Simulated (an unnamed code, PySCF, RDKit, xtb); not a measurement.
# C3H7NaO2: from the formula to a structure, part 2 of 2

Task: start from the formula C3H7NaO2, draw up candidate structures, narrow them down in stages, and characterise the one that lies lowest at 298.15 K.

xtb, the unnamed code and PySCF; isolated molecules. Earlier steps stand in the parts before.

## Step 11: c556b at CCSD(T)/def2-SVP

Contents of input.yaml:

```yaml
crystal:
  periodic: [false, false, false]
  atoms:
    - symbol: C
      position_ang: [1.664918, 0.638674, 0.418624]
    - symbol: C
      position_ang: [0.642555, 0.244040, -0.642820]
    - symbol: C
      position_ang: [-0.160233, -0.993183, -0.211290]
    - symbol: Na
      position_ang: [-2.757420, -1.118464, 0.087321]
    - symbol: O
      position_ang: [-1.167801, -1.272437, -1.371398]
    - symbol: O
      position_ang: [-0.851085, -0.862512, 0.889120]
    - symbol: H
      position_ang: [1.150194, 0.805844, 1.376453]
    - symbol: H
      position_ang: [2.406172, -0.163665, 0.575235]
    - symbol: H
      position_ang: [2.213748, 1.553571, 0.142869]
    - symbol: H
      position_ang: [1.145137, 0.053396, -1.610445]
    - symbol: H
      position_ang: [-0.077940, 1.065119, -0.804319]
    - symbol: H
      position_ang: [0.511293, -1.895874, -0.251669]
    - symbol: H
      position_ang: [-0.690860, -1.421792, -2.199046]
basis:
  gaussian: {orbitals: def2-SVP}
correlation: {method: ccsd_t, frozen_orbitals: {C: 1, O: 1, Na: 1, H: 0}}
```

Command:

```sh
$ dft run input.yaml --threads 2 --pin off --max-ram 4350MiB --events-out events.jsonl --progress --plain --runs-dir runs
```

The program printed (excerpt; [...] marks lines left out):

```text
Warning: RAYON_NUM_THREADS=2 ignored (pool sized by the plan → 2); use --threads N
Functional definition: HF
  name "HF"
[...]
1197 factors; integrals over basis functions are off by at most 1.1e-3 eV
[...]
mean field -11674.36020872 eV, -429.0248245048 hartree, gradient 1.4e-6 eV, S^2 0.000000; 0 other end points of the search recorded, 0 dependent functions left out
6 core orbitals not correlated: weight in the atoms' cores, before any rotation towards them, 1.000 or more for the frozen orbitals, at most 0.000 for the correlated occupied ones
reference -11674.36020872 eV, -429.0248245048 hartree; 20, 20 occupied and 94, 94 virtual orbitals, 1197 factors
second order -22.18285881 eV of doubles, -0.00000000 eV of singles
cycle   1  -22.66189639 eV  change   -4.8e-1 eV  update   1.1e-1
[...]
cycle  11  -23.37439806 eV  change    4.4e-5 eV  update   1.5e-5
perturbative correction -0.65964432 eV, -0.0242414816 hartree
Total energy: -11698.39425109 eV, -429.9080592712 hartree
```

It took 19 s on 2 threads of Intel Xeon Platinum 8488C (Sapphire Rapids), shared host; peak memory 0.82 GiB.

## Step 12: Putting it together

Energies in kcal/mol from c732a; G adds the thermal terms to the CCSD(T)/def2-SVP + MP2/def2-TZVPP - MP2/def2-SVP energy.

| label | SMILES | spin | B3LYP-D3(BJ)/def2-SVP | HF/def2-SVP | MP2/def2-SVP | CCSD(T)/def2-SVP + MP2/def2-TZVPP - MP2/def2-SVP | G | share at equilibrium | T1 |
| --- | --- | --- | --- | --- | --- | --- | --- | --- | --- |
| c732a | [CH3][C]1([CH3])[O][Na][OH]1 ‡ | singlet | 0.0 | 0.0 | 0.0 | 0.0 | 0.0 | 99.8 % | 0.013 |
| c556b | [CH3][CH2][CH]1[O][Na][OH]1 ‡ | singlet | 3.4 | 2.8 | 4.0 | 4.0 | 4.0 | 0.1 % | 0.013 |
| c556a | [CH3][CH2][CH]1[O][Na][OH]1 ‡ | singlet | 3.8 | 3.9 | 4.9 | 4.6 | 4.5 | < 0.1 % | 0.013 |

‡ marks the bonded skeleton alone, with all bonds drawn single: no Lewis structure was assigned that passes a check against the bond lengths.

Lowest found: c732a, `[CH3][C]1([CH3])[O][Na][OH]1` ‡, a singlet of point group Cs. Bond lengths: C1–C2 1.539 Å, C2–C3 1.539 Å, Na4–O5 2.150 Å, C2–O6 1.307 Å, Na4–O6 2.080 Å, C1–H7 1.100 Å, C1–H8 1.101 Å, C1–H9 1.104 Å, C3–H10 1.100 Å, C3–H11 1.101 Å, C3–H12 1.104 Å, O5–H13 0.966 Å. Some angles: C1–C2–C3 112.0°, C1–C2–O6 114.5°, C3–C2–O6 114.5°, O5–Na4–O6 66.9°, C2–O6–Na4 99.1°, C2–C1–H7 109.2°, C2–C1–H8 108.9°, C2–C1–H9 113.3°, C2–C3–H10 109.2°, C2–C3–H11 108.9°.

```xyz
13

C     0.3465   -0.0915    1.1305
C    -0.0608   -0.3258   -0.3347
C     0.6068    0.6820   -1.2866
Na   -1.3511   -2.4593   -1.1559
O     0.6180   -1.7207   -0.7079
O    -1.3454   -0.4784   -0.5219
H    -0.0764   -0.8917    1.7559
H    -0.0769    0.8671    1.4695
H     1.4394   -0.0577    1.2794
H     0.3634    0.4142   -2.3255
H     0.1984    1.6853   -1.0875
H     1.7036    0.7276   -1.1741
H     1.5758   -1.6769   -0.5908
```

‡ marks the bonded skeleton alone, with all bonds drawn single: no Lewis structure was assigned that passes a check against the bond lengths.

## Step 13: Density, orbitals and dipole (PBE0/def2-SVPD)

Contents of input.yaml:

```yaml
crystal:
  periodic: [false, false, false]
  atoms:
    - {symbol: C, position_ang: [0.346452, -0.091510, 1.130548]}
    - {symbol: C, position_ang: [-0.060789, -0.325780, -0.334668]}
    - {symbol: C, position_ang: [0.606800, 0.682017, -1.286637]}
    - {symbol: Na, position_ang: [-1.351078, -2.459268, -1.155888]}
    - {symbol: O, position_ang: [0.617979, -1.720710, -0.707935]}
    - {symbol: O, position_ang: [-1.345409, -0.478375, -0.521857]}
    - {symbol: H, position_ang: [-0.076355, -0.891747, 1.755862]}
    - {symbol: H, position_ang: [-0.076897, 0.867054, 1.469521]}
    - {symbol: H, position_ang: [1.439361, -0.057712, 1.279420]}
    - {symbol: H, position_ang: [0.363399, 0.414231, -2.325485]}
    - {symbol: H, position_ang: [0.198353, 1.685251, -1.087481]}
    - {symbol: H, position_ang: [1.703622, 0.727644, -1.174136]}
    - {symbol: H, position_ang: [1.575834, -1.676917, -0.590781]}
basis:
  gaussian:
    orbitals: def2-SVPD
hamiltonian:
  xc: {name: PBE0}
output: {forces: true, orbitals: {seedname: orbitals}}
```

Command:

```sh
$ dft run input.yaml --threads 2 --pin off --max-ram 4350MiB --events-out events.jsonl --progress --plain --runs-dir runs
```

The program printed (excerpt; [...] marks lines left out):

```text
Warning: RAYON_NUM_THREADS=2 ignored (pool sized by the plan → 2); use --threads N
Functional definition: PBE0
  name "PBE0"
[...]
1520 factors; their error is unknown
[...]
mean field -11719.27718898 eV, -430.6754930835 hartree, gradient 4.1e-5 eV, S^2 0.000000; 0 other end points of the search recorded, 0 dependent functions left out
[...]
reference -11719.27723554 eV, -430.6754947945 hartree; 26, 26 occupied and 154, 154 virtual orbitals, 1520 factors
[...]
Atom 8 at     1.439361    -0.057712     1.279420 Å, force    -0.067428     0.003383    -0.027863 eV/Å
Atom 9 at     0.363399     0.414231    -2.325485 Å, force     0.006932     0.001707     0.075113 eV/Å
Atom 10 at     0.198353     1.685251    -1.087481 Å, force     0.020841    -0.070117     0.015268 eV/Å
Atom 11 at     1.703622     0.727644    -1.174136 Å, force    -0.071634    -0.009130     0.010993 eV/Å
Atom 12 at     1.575834    -1.676917    -0.590781 Å, force    -0.322848    -0.013887    -0.039202 eV/Å
Dipole moment:    -0.069550    -1.098935    -0.358817 e Å
```

It took 5.4 s on 2 threads of Intel Xeon Platinum 8488C (Sapphire Rapids), shared host; peak memory 0.51 GiB.

## Step 14: Frequencies after a tight-binding relaxation (GFN2-xTB)

Contents of start.xyz:

```xyz
13
c732a
C      0.346452    -0.091510     1.130548
C     -0.060789    -0.325780    -0.334668
C      0.606800     0.682017    -1.286637
Na    -1.351078    -2.459268    -1.155888
O      0.617979    -1.720710    -0.707935
O     -1.345409    -0.478375    -0.521857
H     -0.076355    -0.891747     1.755862
H     -0.076897     0.867054     1.469521
H      1.439361    -0.057712     1.279420
H      0.363399     0.414231    -2.325485
H      0.198353     1.685251    -1.087481
H      1.703622     0.727644    -1.174136
H      1.575834    -1.676917    -0.590781
```

Command:

```sh
$ xtb start.xyz --gfn 2 --ohess tight
```

The program printed (excerpt; [...] marks lines left out):

```text
[...]
         ::                     SUMMARY                     ::
         :::::::::::::::::::::::::::::::::::::::::::::::::::::
         :: total energy             -18.382846192857 Eh    ::
         :: gradient norm              0.000184728727 Eh/a0 ::
         :: HOMO-LUMO gap              2.175493518180 eV    ::
         ::.................................................::
         :: SCC energy               -18.555344954462 Eh    ::
         :: -> isotropic ES            0.140153064172 Eh    ::
         :: -> anisotropic ES          0.003571678804 Eh    ::
         :: -> anisotropic XC          0.002168932379 Eh    ::
         :: -> dispersion             -0.007150522131 Eh    ::
         :: repulsion energy           0.172498761604 Eh    ::
         :: add. restraining           0.000000000000 Eh    ::
         :: total charge              -0.000000000000 e     ::
         :::::::::::::::::::::::::::::::::::::::::::::::::::::
[...]
          | TOTAL ENERGY              -18.382846192859 Eh   |
          | TOTAL ENTHALPY            -18.276597286392 Eh   |
          | TOTAL FREE ENERGY         -18.317223538715 Eh   |
          | GRADIENT NORM               0.000184777463 Eh/α |
[...]
```

## Step 15: Electronic excitations (TD-PBE0/def2-SVPD)

An in-house driver calls PySCF's response routines at TD-PBE0/def2-SVPD; it has no typed input.

The program printed:

```text
coarse grid: 11400 points
cycle   1  E = -430.3823516478  dE =  4.438e-01  |g| = 1.053e+00  |ddm| = 5.900e+00
cycle   2  E = -428.1576203855  dE =  2.225e+00  |g| = 2.662e+00  |ddm| = 1.296e+01
cycle   3  E = -430.5121701119  dE = -2.355e+00  |g| = 6.712e-01  |ddm| = 1.257e+01
cycle   4  E = -430.6051893619  dE = -9.302e-02  |g| = 1.754e-01  |ddm| = 7.346e-01
cycle   5  E = -430.6112097025  dE = -6.020e-03  |g| = 9.323e-02  |ddm| = 4.797e-01
cycle   6  E = -430.6129087094  dE = -1.699e-03  |g| = 1.875e-02  |ddm| = 1.486e-01
cycle   7  E = -430.6129831392  dE = -7.443e-05  |g| = 4.214e-03  |ddm| = 3.829e-02
cycle   8  E = -430.6129870333  dE = -3.894e-06  |g| = 1.896e-03  |ddm| = 9.457e-03
final grid: 104960 points
cycle   9  E = -430.6755204314  dE = -3.552e-05  |g| = 1.293e-02  |ddm| = 2.649e-01
cycle  10  E = -430.6754717036  dE =  4.873e-05  |g| = 2.050e-02  |ddm| = 5.690e-02
cycle  11  E = -430.6755542634  dE = -8.256e-05  |g| = 1.437e-03  |ddm| = 2.651e-02
cycle  12  E = -430.6755547282  dE = -4.648e-07  |g| = 2.934e-04  |ddm| = 2.279e-03
cycle  13  E = -430.6755547412  dE = -1.298e-08  |g| = 1.708e-04  |ddm| = 8.924e-04
cycle  14  E = -430.6755547466  dE = -5.398e-09  |g| = 3.958e-05  |ddm| = 2.537e-04
cycle  15  E = -430.6755547469  dE = -3.241e-10  |g| = 8.998e-06  |ddm| = 7.440e-05
converged SCF energy = -430.6755547469

Static polarisability (au): isotropic 60.305, principal 58.430 60.094 62.390

Singlet excitations
state   eV       nm        f      main configurations
  1   3.5299    351.2   0.01036   H->L 0.99
  2   4.4688    277.4   0.04066   H-1->L 0.97
  3   4.8745    254.4   0.00363   H->L+1 0.98
  4   4.9997    248.0   0.02175   H->L+2 0.98
  5   5.1996    238.4   0.03028   H->L+3 0.97
  6   5.7483    215.7   0.00843   H-2->L 0.97
  7   5.7851    214.3   0.02803   H-1->L+1 0.98
  8   5.8462    212.1   0.00808   H-1->L+2 0.99

Triplet excitations (Tamm-Dancoff, eV): 3.4757 4.2914 4.8535
```

The roots found:

| excited state | energy (eV) | strength |
| --- | --- | --- |
| 1 | 3.530 | 0.0104 |
| 2 | 4.469 | 0.0407 |
| 3 | 4.875 | 0.0036 |
| 4 | 5.000 | 0.0217 |
| 5 | 5.200 | 0.0303 |
| 6 | 5.748 | 0.0084 |
| 7 | 5.785 | 0.0280 |
| 8 | 5.846 | 0.0081 |

## Step 16: NMR shieldings (GIAO PBE0/pcSseg-1)

An in-house driver calls PySCF's response routines at GIAO PBE0/pcSseg-1; it has no typed input.

The program printed:

```text
coarse grid: 11400 points
cycle   1  E = -430.5821698355  dE =  4.929e-01  |g| = 1.103e+00  |ddm| = 2.904e+00
cycle   2  E = -428.7014107181  dE =  1.881e+00  |g| = 2.492e+00  |ddm| = 3.809e+00
cycle   3  E = -430.7054811029  dE = -2.004e+00  |g| = 7.320e-01  |ddm| = 3.631e+00
cycle   4  E = -430.8044469929  dE = -9.897e-02  |g| = 2.302e-01  |ddm| = 4.856e-01
cycle   5  E = -430.8157118270  dE = -1.126e-02  |g| = 8.858e-02  |ddm| = 2.855e-01
cycle   6  E = -430.8171859404  dE = -1.474e-03  |g| = 2.370e-02  |ddm| = 8.019e-02
cycle   7  E = -430.8173117109  dE = -1.258e-04  |g| = 3.563e-03  |ddm| = 2.127e-02
cycle   8  E = -430.8173141664  dE = -2.456e-06  |g| = 1.968e-03  |ddm| = 4.557e-03
final grid: 104960 points
cycle   9  E = -430.8766296914  dE = -2.909e-05  |g| = 1.394e-02  |ddm| = 2.615e-02
cycle  10  E = -430.8765800031  dE =  4.969e-05  |g| = 2.149e-02  |ddm| = 2.555e-02
cycle  11  E = -430.8766661956  dE = -8.619e-05  |g| = 1.564e-03  |ddm| = 1.626e-02
cycle  12  E = -430.8766666395  dE = -4.439e-07  |g| = 3.749e-04  |ddm| = 1.612e-03
cycle  13  E = -430.8766666617  dE = -2.223e-08  |g| = 1.745e-04  |ddm| = 3.930e-04
cycle  14  E = -430.8766666669  dE = -5.110e-09  |g| = 4.131e-05  |ddm| = 1.525e-04
cycle  15  E = -430.8766666672  dE = -3.261e-10  |g| = 6.501e-06  |ddm| = 3.315e-05
converged SCF energy = -430.8766666672

GIAO shielding tensors (ppm)
atom      isotropic    diamagn.    paramagn.     s11        s22        s33       span
  0 C      148.392     247.379     -98.987    129.166    133.589    182.421     53.255
  1 C       67.255     239.321    -172.066     22.661     78.291    100.815     78.154
  2 C      148.397     247.300     -98.902    129.179    133.593    182.420     53.240
  3 Na     570.602     628.534     -57.932    547.716    561.292    602.799     55.083
  4 O      193.005     394.674    -201.669    108.244    139.639    331.131    222.887
  5 O      178.418     395.814    -217.396     96.728    130.689    307.837    211.109
  6 H       30.001      29.805       0.195     27.838     28.457     33.707      5.869
  7 H       29.671      29.819      -0.148     26.891     27.587     34.535      7.644
  8 H       29.967      30.744      -0.777     26.772     28.210     34.919      8.148
  9 H       30.000      29.530       0.470     27.837     28.457     33.707      5.870
 10 H       29.671      29.525       0.147     26.891     27.587     34.536      7.645
 11 H       29.967      30.445      -0.478     26.772     28.210     34.919      8.148
 12 H       29.977      33.200      -3.223     23.356     26.418     40.155     16.800
```

Isotropic shieldings (absolute, not shifts):

| atoms | shielding (ppm) |
| --- | --- |
| C1 | 148.4 |
| C2 | 67.3 |
| C3 | 148.4 |
| Na4 | 570.6 |
| O5 | 193.0 |
| O6 | 178.4 |
| H7 | 30.00 |
| H8 | 29.67 |
| H9 | 29.97 |
| H10 | 30.00 |
| H11 | 29.67 |
| H12 | 29.97 |
| H13 | 29.98 |

## Step 17: The cation at the same geometry (PBE0/def2-SVPD)

Changes to input.yaml since step 13:

```diff
@@ -1 +1,4 @@
+basis:
+  gaussian:
+    orbitals: def2-SVPD
 crystal:
@@ -16,7 +19,7 @@
     - {symbol: H, position_ang: [1.575834, -1.676917, -0.590781]}
-basis:
-  gaussian:
-    orbitals: def2-SVPD
+total_charge: 1
+magnetization:
+  spin_polarized: true
+  initial_magnetization: 1
 hamiltonian:
-  xc: {name: PBE0}
-output: {forces: true, orbitals: {seedname: orbitals}}
+  xc: pbe0
```

Command:

```sh
$ dft run input.yaml --threads 2 --pin off --max-ram 4350MiB --events-out events.jsonl --progress --plain --runs-dir runs
```

The program printed (excerpt; [...] marks lines left out):

```text
Warning: RAYON_NUM_THREADS=2 ignored (pool sized by the plan → 2); use --threads N
[... 2 set-up lines as earlier in the session ...]
[...]
1520 factors; their error is unknown
[...]
mean field -11711.76730766 eV, -430.3995100356 hartree, gradient 5.1e-5 eV, S^2 0.754941; 2 other end points of the search recorded, 0 dependent functions left out
reference -11711.76734784 eV, -430.3995115121 hartree; 26, 25 occupied and 154, 155 virtual orbitals, 1520 factors
Total energy: -11711.76734784 eV, -430.3995115121 hartree
```

Wall time 8.1 s (2 threads of Intel Xeon Platinum 8488C (Sapphire Rapids), shared host); peak memory 0.63 GiB.

Difference from the parent: 7.51 eV.

## Step 18: The anion at the same geometry (PBE0/def2-SVPD)

Changes to input.yaml since step 17:

```diff
@@ -1,4 +1,3 @@
 basis:
-  gaussian:
-    orbitals: def2-SVPD
+  gaussian: {orbitals: def2-SVPD}
 crystal:
@@ -19,7 +18,5 @@
     - {symbol: H, position_ang: [1.575834, -1.676917, -0.590781]}
-total_charge: 1
-magnetization:
-  spin_polarized: true
-  initial_magnetization: 1
-hamiltonian:
-  xc: pbe0
+total_charge: -1
+magnetization: {spin_polarized: true, initial_magnetization: 1}
+hamiltonian: {xc: pbe0}
+scf: {lower_state_search: "off"}
```

Command:

```sh
$ dft run input.yaml --threads 2 --pin off --max-ram 4350MiB --events-out events.jsonl --progress --plain --runs-dir runs
```

The program printed (excerpt; [...] marks lines left out):

```text
Warning: RAYON_NUM_THREADS=2 ignored (pool sized by the plan → 2); use --threads N
[... 2 set-up lines as earlier in the session ...]
[...]
1520 factors; their error is unknown
[...]
mean field -11719.45714911 eV, -430.6821064964 hartree, gradient 8.2e-6 eV, S^2 0.750044; 0 other end points of the search recorded, 0 dependent functions left out
reference -11719.45723257 eV, -430.6821095635 hartree; 27, 26 occupied and 153, 154 virtual orbitals, 1520 factors
Total energy: -11719.45723257 eV, -430.6821095635 hartree
Checks for a lower state left out: stability, starts, cluster_reference, orbital_swaps, neighbouring_geometries, increment
```

Wall time 5.1 s (2 threads of Intel Xeon Platinum 8488C (Sapphire Rapids), shared host); peak memory 0.56 GiB.

Parent less the species with the added electron: 0.18 eV.

## Step 19: The triplet at the same geometry (PBE0/def2-SVPD)

Changes to input.yaml since step 18:

```diff
@@ -1,3 +1 @@
-basis:
-  gaussian: {orbitals: def2-SVPD}
 crystal:
@@ -18,5 +16,9 @@
     - {symbol: H, position_ang: [1.575834, -1.676917, -0.590781]}
-total_charge: -1
-magnetization: {spin_polarized: true, initial_magnetization: 1}
-hamiltonian: {xc: pbe0}
-scf: {lower_state_search: "off"}
+basis:
+  gaussian:
+    orbitals: def2-SVPD
+magnetization:
+  spin_polarized: true
+  initial_magnetization: 2
+hamiltonian:
+  xc: {name: PBE0}
```

Command:

```sh
$ dft run input.yaml --threads 2 --pin off --max-ram 4350MiB --events-out events.jsonl --progress --plain --runs-dir runs
```

The program printed (excerpt; [...] marks lines left out):

```text
Warning: RAYON_NUM_THREADS=2 ignored (pool sized by the plan → 2); use --threads N
[... 2 set-up lines as earlier in the session ...]
[...]
1520 factors; their error is unknown
[...]
mean field -11715.36678291 eV, -430.5317883110 hartree, gradient 2.7e-5 eV, S^2 2.004846; 5 other end points of the search recorded, 0 dependent functions left out
reference -11715.36683126 eV, -430.5317900880 hartree; 27, 25 occupied and 153, 155 virtual orbitals, 1520 factors
Total energy: -11715.36683126 eV, -430.5317900880 hartree
```

Run time: 14 s. Hardware: 2 threads of Intel Xeon Platinum 8488C (Sapphire Rapids), shared host; peak memory 0.66 GiB.

It lies 3.91 eV above the singlet.

## Step 20: What came out

What follows sums up all 2 parts.

```
                                                        quantity                                                                     value
                                          lowest structure found                               [CH3][C]1([CH3])[O][Na][OH]1 ‡, singlet, Cs
                                                   next finalist          [CH3][CH2][CH]1[O][Na][OH]1 ‡, singlet, 4.0 kcal/mol higher in G
                       share at equilibrium, among the finalists                                                                    99.8 %
                                                          funnel  87 starts, 80 minima at GFN2-xTB, 14 screening runs, 6 relaxed, 3 ranked
harmonic wavenumbers, lowest and highest (B3LYP-D3(BJ)/def2-SVP)                                                          78 and 3829 cm⁻¹
                             rotational constants, same geometry                                             0.1584, 0.07615, 0.07462 cm⁻¹
                                  dipole moment (PBE0/def2-SVPD)                                                                    5.56 D
                                    HOMO energy (PBE0/def2-SVPD)                                                                  -5.42 eV
                                    LUMO energy (PBE0/def2-SVPD)                                                                  -0.91 eV
                                  HOMO–LUMO gap (PBE0/def2-SVPD)                                                                   4.51 eV
                           lowest excitation (TD-PBE0/def2-SVPD)                                                       3.53 eV (f = 0.010)
                    strongest of the states computed, same level                                                       4.47 eV (f = 0.041)
             lowest triplet excitation, same level, Tamm-Dancoff                                                                   3.48 eV
                                      vertical ionisation energy                                                                   7.51 eV
                                      vertical electron affinity                                                                   0.18 eV
                                   vertical triplet less singlet                                                                  +3.91 eV
```

**Reading.** `[CH3][C]1([CH3])[O][Na][OH]1` ‡ comes out lowest. Among the finalists first place is clear (4.0 kcal/mol); structures outside the list aren't covered. B3LYP-D3(BJ)/def2-SVP, HF/def2-SVP and MP2/def2-SVP already put its bonding pattern lowest among the structures in one piece. The search is not exhaustive (a finite list of starts, one conformer a finalist), so a lower isomer can't be ruled out. Patterns outside the rules of the enumeration were met only by chance. Bonds to the alkali or alkaline-earth atom are largely ionic, and its place along soft bends is ill-defined.

‡ marks the bonded skeleton alone, with all bonds drawn single: no Lewis structure was assigned that passes a check against the bond lengths.
